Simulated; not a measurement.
# GaW: a trial structure relaxed, part 3 of 3

Aim: relax a trial structure of GaW and see where it ends.

DFT PBE, scalar-relativistic, plane waves, PAW. Earlier steps stand in the parts before.

### Step 4. Final relaxation

The end of the coarse run is made exact in the group found at a tolerance of 0.06 Å and reduced to its primitive cell.

Contents of input.yaml:

```yaml
crystal:
  lattice:
    - [2.8772798631, 0.0, 0.0]
    - [-1.4386399315, 2.4917974552, 0.0]
    - [0.0, 0.0, 8.7557550146]
  atoms:
    - { symbol: Ga, position: [0.3333333333, 0.6666666667, 0.25] }
    - { symbol: Ga, position: [0.6666666667, 0.3333333333, 0.75] }
    - { symbol: W, position: [0.0, 0.0, 0.0] }
    - { symbol: W, position: [0.0, 0.0, 0.5] }
basis:
  ecutwfc: 420
kpoints:
  mp_grid: { grid: [18, 18, 6] }
hamiltonian:
  xc: pbe
scf:
  occupations: { method: gaussian, width: 0.1 }
output:
  forces: true
  stress: true
  eigenvalues: true
  write_density: true
  write_potential: true
  elf: true
  volumetric_format: npy
relax:
  adjacent_minimum: "off"
  f_tol: 0.01
  max_steps: 80
  cell: { stress_tol: 0.05 }
```

Launch:

```sh
$ dft run input.yaml --threads 1 --pin off --max-ram 2560MiB --backend cpu --events-out ev --progress --plain --runs-dir out
```

What it wrote:

```text
Warning: RAYON_NUM_THREADS=1 ignored (pool sized by the plan → 1); use --threads N
Engine: dft, x86_64-unknown-linux-gnu
Pseudopotentials: kind: paw
Pseudopotential: Ga, paw, valence charge 13, recommended cutoff 420 eV (normal), Ga.paw
Pseudopotential: W, paw, valence charge 14, recommended cutoff 420 eV (normal), W.paw
Functional definition: PBE
  parameter kappa = 0.804
  parameter beta = 0.06672455060314922
  exchange = pbe_x(kappa = kappa, mu = beta*pi^2/3)
  correlation = pbe_c(beta = beta)
Crystal: 4 atoms, lattice volume = 62.775 Å³
Basis set: ecut = 420 eV, 1253 PW (Γ), exchange–correlation on 40×40×120 points (8 copies of the dense FFT grid, shifted against one another)
Bands: 33, of which v1, the nominal top of the filled ones, is band 27 counted from 1 (26 counted from 0)
Symmetry: 24 space group operations
Space group: P63/mmc (ITA 194), of the structure as read, at distance tolerance 4.0e-5 Å
k-points: 148 of 1944
Non-local potential: Ga, projectors of the file, l = 0: 2, l = 1: 2, l = 2: 3, l = 3: 1
Non-local potential: W, projectors of the file, l = 0: 3, l = 1: 2, l = 2: 2, l = 3: 1
PAW form: soft (Blöchl's): semilocal exchange-correlation on the pseudo side does not see the compensation charge
PAW one-centre angular grid: Ga, 590 points (default); XC on 64 Gauss nodes
PAW one-centre angular grid: W, 590 points (default); XC on 64 Gauss nodes
Initial density: superposition of atomic densities (neutral atoms: chi_scale 0, normalization atom), corrected by the library's trained network
Initial wavefunctions: pseudopotential atomic-orbital guess
Functional: x = pbe(κ = 0.804, μ = 0.2195149727645171), c = pbe(β = 0.06672455060314922)
SCF iter   1: F=—  HF=-28335.071269 eV  |F-HF|=—  |Δ(HF+E_count)|=         —  Δρ=3.05e-3  dr2=4.31e-3  ethr=1.77e-3  ⟨swp⟩=5.7  Hψ=21053  notcnv=0  defer=3
preconditioner: auto → Kerker (q_TF=auto, 2.661 Å⁻¹)  [metal: Δε(μ)=0.004 eV  Ē_g=11.948 eV  σ=0.100 eV  W_gap=0.02  n_scr=24 (ndim 8)  ℏωp=28.9 eV  f_vac=0.000  D(μ)=2.40/eV (n_scr^D=24)]
SCF iter   2: F=—  HF=-28335.071096 eV  |F-HF|=—  |Δ(HF+E_count)|=   1.74e-4  Δρ=1.77e-3  dr2=1.65e-3  ethr=7.98e-6  ⟨swp⟩=1.2  Hψ=6294  notcnv=0  defer=7
SCF iter   3: F=—  HF=-28335.071134 eV  |F-HF|=—  |Δ(HF+E_count)|=   3.86e-5  Δρ=4.46e-4  dr2=9.82e-5  ethr=3.06e-6  ⟨swp⟩=2.0  Hψ=7477  notcnv=0  defer=7
SCF iter   4: F=—  HF=-28335.071016 eV  |F-HF|=—  |Δ(HF+E_count)|=   1.19e-4  Δρ=1.94e-4  dr2=1.73e-5  ethr=1.82e-7  ⟨swp⟩=2.0  Hψ=7128  notcnv=0  defer=7
SCF iter   5: F=—  HF=-28335.070990 eV  |F-HF|=—  |Δ(HF+E_count)|=   2.58e-5  Δρ=3.76e-5  dr2=8.09e-7  ethr=3.21e-8  ⟨swp⟩=2.1  Hψ=6258  notcnv=0  defer=7
SCF iter   6: F=-28335.070990 eV  HF=-28335.070990 eV  |F-HF|=7.01e-9  |Δ(HF+E_count)|=   1.65e-7  Δρ=9.70e-6  dr2=4.51e-8  ethr=1.85e-10  ⟨swp⟩=11.3  Hψ=35485  notcnv=0
SCF 1 converged in 6 iterations: F = -28335.070990 eV  dr2 = 4.51e-8
relax step   1: F+E_penalty+E_count = -28335.07098954 eV  Δ(F+E_penalty+E_count) = +0.000e0 eV  max|allowed force component| = 7.401e-17 eV/Å  Δτ_max = 0.0000 Å  P = -0.146 GPa  Ω = 62.775 Å³  (6 SCF iters, dr2 threshold 1.00e-7 eV, accepted)
Crystal: 4 atoms, lattice volume = 62.549 Å³
Basis set: ecut = 420 eV, 1241 PW (Γ), exchange–correlation on 40×40×120 points (8 copies of the dense FFT grid, shifted against one another)
Initial density: handed on by an earlier stage of this run
Initial wavefunctions: those handed on with the density
iter 1 solved again at ethr=2.08e-7 eV; its pass at ethr=3.10e-3 eV (dr2=1.12e-4 eV) is discarded
SCF iter   1: F=—  HF=-28335.071117 eV  |F-HF|=—  |Δ(HF+E_count)|=         —  Δρ=7.18e-4  dr2=2.12e-4  ethr=2.08e-7  ⟨swp⟩=3.2  Hψ=25204  notcnv=0
eigensolver tolerance schedule calibrated: the retry pair's looser diagonalisation under-reported the residual by θ = 0.47 (0.11/decade); ethr = c·dr2/N_el runs at the constant in force after the calibration composes with the one it found (an armed cap, an earlier calibration), c = 7.9e-2
preconditioner: auto → Kerker (q_TF=auto, 2.662 Å⁻¹)  [metal: Δε(μ)=0.006 eV  Ē_g=11.957 eV  σ=0.100 eV  W_gap=0.04  n_scr=24 (ndim 8)  ℏωp=28.9 eV  f_vac=0.000  D(μ)=2.42/eV (n_scr^D=24)]
SCF iter   2: F=—  HF=-28335.071067 eV  |F-HF|=—  |Δ(HF+E_count)|=   4.95e-5  Δρ=4.27e-4  dr2=8.10e-5  ethr=2.08e-7  ⟨swp⟩=1.0  Hψ=4888  notcnv=0
SCF iter   3: F=—  HF=-28335.071053 eV  |F-HF|=—  |Δ(HF+E_count)|=   1.44e-5  Δρ=5.52e-5  dr2=9.95e-7  ethr=1.18e-7  ⟨swp⟩=2.2  Hψ=6600  notcnv=0
iter 4 did not close the SCF: its close was put off for the readings that it lacked (scf_convergence_deferred on its scf_iter line)
SCF iter   4: F=-28335.071051 eV  HF=-28335.071052 eV  |F-HF|=1.72e-7  |Δ(HF+E_count)|=   1.24e-6  Δρ=3.53e-5  dr2=4.00e-7  ethr=1.45e-9  ⟨swp⟩=2.0  Hψ=7633  notcnv=0
iter 5 did not close the SCF: its close was put off for the readings that it lacked (scf_convergence_deferred on its scf_iter line)
SCF iter   5: F=-28335.071051 eV  HF=-28335.071051 eV  |F-HF|=1.77e-8  |Δ(HF+E_count)|=   3.25e-8  Δρ=7.66e-6  dr2=2.35e-8  ethr=5.84e-10  ⟨swp⟩=2.6  Hψ=8626  notcnv=0
SCF iter   6: F=-28335.071051 eV  HF=-28335.071051 eV  |F-HF|=3.06e-10  |Δ(HF+E_count)|=   4.53e-9  Δρ=1.01e-6  dr2=4.81e-10  ethr=3.43e-11  ⟨swp⟩=5.6  Hψ=29302  notcnv=0
SCF 2 converged in 6 iterations: F = -28335.071051 eV  dr2 = 4.81e-10
relax step   2: F+E_penalty+E_count = -28335.07105147 eV  Δ(F+E_penalty+E_count) = -6.192e-5 eV  max|allowed force component| = 1.249e-16 eV/Å  Δτ_max = 0.0000 Å  P = +0.619 GPa  Ω = 62.549 Å³  energy of the carried Pulay correction = +1.132e-4 eV  (6 SCF iters, dr2 threshold 4.00e-7 eV, rejected (line search))
Crystal: 4 atoms, lattice volume = 62.766 Å³
iter 1 solved again at ethr=9.10e-8 eV; its pass at ethr=3.10e-3 eV (dr2=4.92e-5 eV) is discarded
SCF iter   1: F=—  HF=-28335.071695 eV  |F-HF|=—  |Δ(HF+E_count)|=         —  Δρ=4.45e-4  dr2=9.36e-5  ethr=9.10e-8  ⟨swp⟩=3.1  Hψ=24091  notcnv=0
eigensolver tolerance schedule calibrated: the retry pair's looser diagonalisation under-reported the residual by θ = 0.47 (0.10/decade); ethr = c·dr2/N_el runs at the constant in force after the calibration composes with the one it found (an armed cap, an earlier calibration), c = 9.1e-2
preconditioner: auto → Kerker (q_TF=auto, 2.661 Å⁻¹)  [metal: Δε(μ)=0.007 eV  Ē_g=11.939 eV  σ=0.100 eV  W_gap=0.04  n_scr=24 (ndim 8)  ℏωp=28.9 eV  f_vac=0.000  D(μ)=2.44/eV (n_scr^D=24)]
SCF iter   2: F=—  HF=-28335.071659 eV  |F-HF|=—  |Δ(HF+E_count)|=   3.54e-5  Δρ=2.67e-4  dr2=3.61e-5  ethr=9.10e-8  ⟨swp⟩=1.0  Hψ=4890  notcnv=0
SCF iter   3: F=—  HF=-28335.071650 eV  |F-HF|=—  |Δ(HF+E_count)|=   8.87e-6  Δρ=3.02e-5  dr2=2.96e-7  ethr=6.09e-8  ⟨swp⟩=2.0  Hψ=5949  notcnv=0
SCF iter   4: F=—  HF=-28335.071651 eV  |F-HF|=—  |Δ(HF+E_count)|=   6.50e-7  Δρ=2.02e-5  dr2=1.62e-7  ethr=5.00e-10  ⟨swp⟩=2.1  Hψ=7876  notcnv=0
SCF iter   5: F=—  HF=-28335.071651 eV  |F-HF|=—  |Δ(HF+E_count)|=   4.28e-8  Δρ=8.79e-6  dr2=3.34e-8  ethr=2.73e-10  ⟨swp⟩=2.0  Hψ=6372  notcnv=0
SCF iter   6: F=—  HF=-28335.071651 eV  |F-HF|=—  |Δ(HF+E_count)|=   1.23e-8  Δρ=1.85e-6  dr2=1.65e-9  ethr=5.64e-11  ⟨swp⟩=2.0  Hψ=7453  notcnv=0
SCF iter   7: F=-28335.071651 eV  HF=-28335.071651 eV  |F-HF|=2.91e-11  |Δ(HF+E_count)|=  6.55e-10  Δρ=2.20e-7  dr2=2.45e-11  ethr=1.00e-12  ⟨swp⟩=5.0  Hψ=26698  notcnv=0
SCF 3 converged in 7 iterations: F = -28335.071651 eV  dr2 = 2.45e-11
relax step   3: F+E_penalty+E_count = -28335.07165107 eV  Δ(F+E_penalty+E_count) = -6.615e-4 eV  max|allowed force component| = 1.110e-16 eV/Å  Δτ_max = 0.0000 Å  P = -0.102 GPa  Ω = 62.766 Å³  energy of the carried Pulay correction = +1.032e-5 eV  (7 SCF iters, accepted)
Crystal: 4 atoms, lattice volume = 62.726 Å³
iter 1 solved again at ethr=6.50e-9 eV; its pass at ethr=3.10e-3 eV (dr2=3.51e-6 eV) is discarded
SCF iter   1: F=—  HF=-28335.071774 eV  |F-HF|=—  |Δ(HF+E_count)|=         —  Δρ=1.26e-4  dr2=6.57e-6  ethr=6.50e-9  ⟨swp⟩=3.1  Hψ=23872  notcnv=0
preconditioner: auto → Kerker (q_TF=auto, 2.661 Å⁻¹)  [metal: Δε(μ)=0.005 eV  Ē_g=11.943 eV  σ=0.100 eV  W_gap=0.03  n_scr=24 (ndim 8)  ℏωp=28.9 eV  f_vac=0.000  D(μ)=2.43/eV (n_scr^D=24)]
SCF iter   2: F=—  HF=-28335.071750 eV  |F-HF|=—  |Δ(HF+E_count)|=   2.45e-5  Δρ=7.53e-5  dr2=2.51e-6  ethr=6.50e-9  ⟨swp⟩=1.0  Hψ=4889  notcnv=0
iter 3 did not close the SCF: its close was put off for the readings that it lacked (scf_convergence_deferred on its scf_iter line)
SCF iter   3: F=-28335.071749 eV  HF=-28335.071750 eV  |F-HF|=1.08e-7  |Δ(HF+E_count)|=   4.41e-7  Δρ=9.82e-6  dr2=3.21e-8  ethr=4.64e-9  ⟨swp⟩=2.2  Hψ=6364  notcnv=0
iter 4 did not close the SCF: its close was put off for the readings that it lacked (scf_convergence_deferred on its scf_iter line)
SCF iter   4: F=-28335.071749 eV  HF=-28335.071749 eV  |F-HF|=5.53e-9  |Δ(HF+E_count)|=   3.94e-8  Δρ=6.22e-6  dr2=1.24e-8  ethr=5.94e-11  ⟨swp⟩=2.0  Hψ=7599  notcnv=0
iter 5 did not close the SCF: its close was put off for the readings that it lacked (scf_convergence_deferred on its scf_iter line)
SCF iter   5: F=-28335.071749 eV  HF=-28335.071749 eV  |F-HF|=4.80e-10  |Δ(HF+E_count)|=   1.12e-9  Δρ=1.37e-6  dr2=7.25e-10  ethr=2.30e-11  ⟨swp⟩=2.5  Hψ=8368  notcnv=0
SCF iter   6: F=-28335.071749 eV  HF=-28335.071749 eV  |F-HF|=7.28e-12  |Δ(HF+E_count)|=  1.09e-10  Δρ=1.73e-7  dr2=1.40e-11  ethr=1.34e-12  ⟨swp⟩=4.8  Hψ=25436  notcnv=0
SCF 4 converged in 6 iterations: F = -28335.071749 eV  dr2 = 1.40e-11
relax step   4: F+E_penalty+E_count = -28335.07174949 eV  Δ(F+E_penalty+E_count) = -9.841e-5 eV  max|allowed force component| = 9.252e-17 eV/Å  Δτ_max = 0.0000 Å  P = +0.033 GPa  Ω = 62.726 Å³  energy of the carried Pulay correction = +3.041e-5 eV  (6 SCF iters, dr2 threshold 1.21e-7 eV, accepted)
Initial wavefunctions: pseudopotential atomic-orbital guess (no wavefunctions were taken with the density)
iter 1 solved again at ethr=3.57e-9 eV; its pass at ethr=3.10e-3 eV (dr2=1.93e-6 eV) is discarded
SCF iter   1: F=—  HF=-28335.071721 eV  |F-HF|=—  |Δ(HF+E_count)|=         —  Δρ=1.37e-4  dr2=2.44e-7  ethr=3.57e-9  ⟨swp⟩=3.8  Hψ=34944  notcnv=0
preconditioner: auto → Kerker (q_TF=auto, 2.661 Å⁻¹)  [metal: Δε(μ)=0.007 eV  Ē_g=11.943 eV  σ=0.100 eV  W_gap=0.04  n_scr=24 (ndim 8)  ℏωp=28.9 eV  f_vac=0.000  D(μ)=2.43/eV (n_scr^D=24)]
SCF iter   2: F=—  HF=-28335.071716 eV  |F-HF|=—  |Δ(HF+E_count)|=   5.02e-6  Δρ=6.95e-5  dr2=6.33e-8  ethr=4.52e-10  ⟨swp⟩=1.0  Hψ=4884  notcnv=0
SCF iter   3: F=—  HF=-28335.071723 eV  |F-HF|=—  |Δ(HF+E_count)|=   6.48e-6  Δρ=9.89e-7  dr2=2.56e-10  ethr=1.17e-10  ⟨swp⟩=1.0  Hψ=4884  notcnv=0
iter 4 did not close the SCF: its close was put off for the readings that it lacked (scf_convergence_deferred on its scf_iter line)
SCF iter   4: F=-28335.071723 eV  HF=-28335.071723 eV  |F-HF|=7.28e-12  |Δ(HF+E_count)|=  4.15e-10  Δρ=2.37e-7  dr2=1.71e-11  ethr=1.00e-12  ⟨swp⟩=2.0  Hψ=7503  notcnv=0
iter 5 did not close the SCF: its close was put off for the readings that it lacked (scf_convergence_deferred on its scf_iter line)
SCF iter   5: F=-28335.071723 eV  HF=-28335.071723 eV  |F-HF|=0.00e0  |Δ(HF+E_count)|=  1.46e-11  Δρ=1.08e-7  dr2=4.03e-12  ethr=1.00e-12  ⟨swp⟩=1.0  Hψ=4884  notcnv=0
iter 6 did not close the SCF: its close was put off for the readings that it lacked (scf_convergence_deferred on its scf_iter line)
SCF iter   6: F=-28335.071723 eV  HF=-28335.071723 eV  |F-HF|=7.28e-12  |Δ(HF+E_count)|=    0.00e0  Δρ=1.58e-8  dr2=7.67e-14  ethr=1.00e-12  ⟨swp⟩=1.0  Hψ=4884  notcnv=0
iter 7 did not close the SCF: its close was put off for the readings that it lacked (scf_convergence_deferred on its scf_iter line)
SCF iter   7: F=-28335.071723 eV  HF=-28335.071723 eV  |F-HF|=0.00e0  |Δ(HF+E_count)|=  1.09e-11  Δρ=2.47e-9  dr2=2.58e-15  ethr=1.00e-12  ⟨swp⟩=1.0  Hψ=4884  notcnv=0
SCF iter   8: F=-28335.071723 eV  HF=-28335.071723 eV  |F-HF|=0.00e0  |Δ(HF+E_count)|=  3.64e-12  Δρ=6.49e-10  dr2=5.14e-16  ethr=1.00e-12  ⟨swp⟩=2.6  Hψ=13903  notcnv=0
SCF 5 converged in 8 iterations: F = -28335.071723 eV  dr2 = 5.14e-16
relax step   5: F+E_penalty+E_count = -28335.07172276 eV  Δ(F+E_penalty+E_count) = +2.672e-5 eV  max|allowed force component| = 5.551e-17 eV/Å  Δτ_max = 0.0000 Å  P = +0.032 GPa  Ω = 62.726 Å³  stress off target by 3.24e-2 GPa  SCF on the basis re-selected at this cell (its energy is not comparable with the rows above)  (8 SCF iters)
basis re-selected at this cell: Δ(F+E_penalty+E_count) = +2.672e-5 eV, ΔP = -0.000 GPa vs the last step (what re-selecting the basis moved, of the pressure what is left beyond the Pulay correction that the steps carried, after the strain that the cell walked since its last selection, with what the two solves' SCF thresholds leave and, on support functions, any second-order correction that the steps lacked; it is no measure of the basis error at this ecutwfc). This SCF's stress stands 3.24e-2 GPa from its target on what of the cell is left free (relax.cell.stress_tol is 5.00e-2 GPa) and its largest allowed force component is 5.55e-17 eV/Å (relax.f_tol is 1.00e-2 eV/Å): within both
SCF converged after 8 iterations
Free energy (F): -28335.071723 eV
Harris-Foulkes:  -28335.071723 eV  (|F-HF|=0.00e0)
Internal energy: -28335.059557 eV  (E = F + TS)
E sigma→0 (E₀):  -28335.065640 eV
Entropy (-TS):   -0.012166 eV (-3.041 meV/atom)
Fermi energy:    17.551285 eV
--- Per-component energies (eV) ---
  E_band       = -172.318292
  E_kinetic    = 1132.074386
  E_local      = -4482.522282  (includes V_loc(G=0)·N_el)
  E_nonlocal   = 849.050066
  E_hartree    = 1996.072441
  E_xc         = -672.952617
  E_vxc        = -594.838222  (∫ρ·V_xc dr)
  E_paw        = -21100.238442  (= ΣΔE_a)
  E_vpaw       = -1068.226747  (= ΣTr[D̂ρ^β])
  E_aug_tail   = -0.000376  (compensation charges beyond the density's cutoff)
  E_ewald      = -6056.542732
  E_smearing   = -0.012166  (= −TS)
  E_closure    = -0.000000  (closes the sum)
  Σ components = -28335.071723   (vs F -28335.071723, Δ=0.00e0)
--- Forces (eV/Å), atoms counted from 1 ---
  atom   1  Ga    -0.00000000    -0.00000000     0.00000000
  atom   2  Ga     0.00000000     0.00000000     0.00000000
  atom   3  W      0.00000000     0.00000000     0.00000000
  atom   4  W      0.00000000     0.00000000    -0.00000000
  max |Σ_I F_I| component: 1.85e-17 eV/Å
--- Stress (GPa, compression-positive) ---
        0.032384       0.000000       0.000000
       -0.000000       0.032384       0.000000
        0.000000       0.000000       0.032142
  P = ⅓ Tr σ = 0.0323 GPa (0.323 kbar)
--- Band table (eV; the first three rows and the last of 148) ---
  k-point 0: bands = ["-56.4789", "-56.4788", "-20.9340", "-20.9240", "-20.2318", "-20.2318", "-20.2318", "-20.2318", "2.5883", "2.5958", "2.5958", "2.6014", "2.6014", "2.6045", "2.8064", "2.8064", "2.8189", "2.8189", "6.0463", "7.7702", "9.5898", "12.6090", "15.0824", "15.3137", "17.0255", "17.0255", "17.1422", "17.1422", "19.5446", "19.5446", "19.7476", "19.7476", "22.3916"]
  k-point 1: bands = ["-56.4789", "-56.4788", "-20.9334", "-20.9247", "-20.2318", "-20.2318", "-20.2318", "-20.2318", "2.5894", "2.5962", "2.5962", "2.6010", "2.6010", "2.6034", "2.8073", "2.8073", "2.8181", "2.8181", "6.1160", "7.5324", "9.9028", "12.4410", "15.0880", "15.2781", "17.0333", "17.0333", "17.1344", "17.1344", "19.5571", "19.5571", "19.7328", "19.7328", "22.6479"]
  k-point 2: bands = ["-56.4789", "-56.4788", "-20.9315", "-20.9265", "-20.2318", "-20.2318", "-20.2318", "-20.2318", "2.5925", "2.5972", "2.5972", "2.6000", "2.6000", "2.6006", "2.8096", "2.8096", "2.8158", "2.8158", "6.3221", "7.0814", "10.5668", "11.9735", "15.1067", "15.2061", "17.0548", "17.0548", "17.1131", "17.1131", "19.5920", "19.5920", "19.6934", "19.6934", "23.3353"]
  k-point 147: bands = ["-56.4065", "-56.4065", "-20.8061", "-20.8061", "-20.8054", "-20.8054", "-20.7867", "-20.7867", "2.6548", "2.6548", "2.6608", "2.6608", "2.6874", "2.6874", "2.6914", "2.6914", "2.8063", "2.8063", "12.8316", "12.8316", "13.9028", "13.9028", "14.5586", "14.5586", "14.9754", "14.9754", "15.9961", "15.9961", "19.8895", "19.8895", "20.0671", "20.0671", "20.4746"]
--- Relaxed structure (4 steps of the walk, 3 accepted, 1 SCFs on fresh bases) ---
  F+E_penalty+E_count = -28335.07172276 eV   max|allowed force component| = 5.551e-17 eV/Å   (the final SCF, on the basis selected at the relaxed cell)
  cell:  # Å, volume = 62.7256 Å³
    - [2.8718674502026826, -2.8813129202159706e-11, 0.0]
    - [-1.4359337250763884, 2.4871101681915713, 0.0]
    - [0.0, 0.0, 8.78183837819359]
  atoms:
    - { symbol: Ga, position: [0.3333333333333333, 0.6666666666666666, 0.24999999999999997] }
    - { symbol: Ga, position: [0.6666666666666665, 0.33333333333333326, 0.7499999999999999] }
    - { symbol: W, position: [-1.76177115221699e-34, -5.353997449275205e-35, -2.2912667406273025e-37] }
    - { symbol: W, position: [-1.7308523887149538e-34, -5.031952489929001e-35, 0.49999999999999994] }
```

Wall time 34 s (1 thread of AMD EPYC 9R45 (Zen 5), shared host); peak memory 0.56 GiB.

Step by step:

```
step  E - E(step 1) (eV/cell)  largest force component (eV/Å)  pressure (GPa)  volume (Å³)
   1                   0.0000                          0.0000           -0.15        62.78
   2                  -0.0001                          0.0000            0.62        62.55
   3                  -0.0007                          0.0000           -0.10        62.77
   4                  -0.0008                          0.0000            0.03        62.73
   5                  -0.0007                          0.0000            0.03        62.73
```

Step 1 is the start. Step 5 repeats the geometry before it on a plane-wave basis chosen anew for that cell, so its energy need not be comparable with the rows above. Step 2 was tried and not accepted.

|  | before | after | change |
| --- | --- | --- | --- |
| a (Å) | 2.877 | 2.872 | -0.2 % |
| b (Å) | 2.877 | 2.872 | -0.2 % |
| c (Å) | 8.756 | 8.782 | +0.3 % |
| volume (Å³/atom) | 15.69 | 15.68 | -0.1 % |
| shortest distance (Å) | 2.748 | 2.751 | +0.1 % |
| space group (0.01 Å) | P6_3/mmc | P6_3/mmc | same |

Forces and stress were held to the start's 24 operations: a distortion of lower symmetry was not tested.

Density in a lattice plane of the grid's cell (edges 2.87 and 8.78 Å, at 1.000 of the third edge), which holds W.

Ten even steps from ' ' (0.20 e/Å³) to '@' (5.27 e/Å³):
```
@@##::      ::##
::..          ..
                
                
                
                
                
::..          ..
@@##::      ::##
**@@==      ==@@
@@##::      ::##
::..          ..
                
                
                
                
                
::..          ..
@@##::      ::##
**@@==      ==@@
```
Columns run along the first of these edges and rows up along the second, over one cell in 8 and 20 even steps from the bottom left corner. Atoms in the plane (fractional): W at (1.00, 1.00), W at (1.00, 0.50).

ELF in the same plane.

Values, 12 rows by 6 columns:
```
0.66 0.41 0.20 0.42 0.20 0.41
0.36 0.37 0.37 0.33 0.37 0.37
0.41 0.35 0.24 0.24 0.24 0.35
0.36 0.37 0.37 0.33 0.37 0.37
0.66 0.41 0.20 0.42 0.20 0.41
0.00 0.64 0.34 0.39 0.34 0.64
0.66 0.41 0.20 0.42 0.20 0.41
0.36 0.37 0.37 0.33 0.37 0.37
0.41 0.35 0.24 0.24 0.24 0.35
0.36 0.37 0.37 0.33 0.37 0.37
0.66 0.41 0.20 0.42 0.20 0.41
0.00 0.64 0.34 0.39 0.34 0.64
```
Columns run along the first of these edges and rows up along the second, over one cell in 6 and 12 even steps from the bottom left corner. Atoms in the plane (fractional): W at (1.00, 1.00), W at (1.00, 0.50).

Both are smooth fields of the valence electrons: close to the nuclei they are not physical.

Maxima of ELF outside the ion cores: 0.57 beside Ga, off the lines to its neighbours, 1.4 Å from Ga; 0.51 between the atoms, 1.7 Å from W.

### Step 5. Results

This closing draws on all 3 parts. Changes of volume or cell count from the first structure of part 1.

| quantity | value |
| --- | --- |
| symmetry at the end (tolerance 0.05 Å) | space group P6_3/mmc (No. 194) |
| conventional cell | a = 2.872 Å, b = 2.872 Å, c = 8.782 Å, α = 90.00°, β = 90.00°, γ = 120.00° |
| volume | 15.68 Å³/atom |
| energy over the elements | +0.16 eV/atom |
| gap on the mesh | none (metal) |

**Reading.** The space group P6_3/mmc (No. 194) is kept, and the volume per atom grows by 5.3 % from the first guess. With a positive formation energy it can't be a ground state. No finished test with a distortion of lower symmetry is shown, so the end may be a saddle point. The runs treat W without spin-orbit coupling.
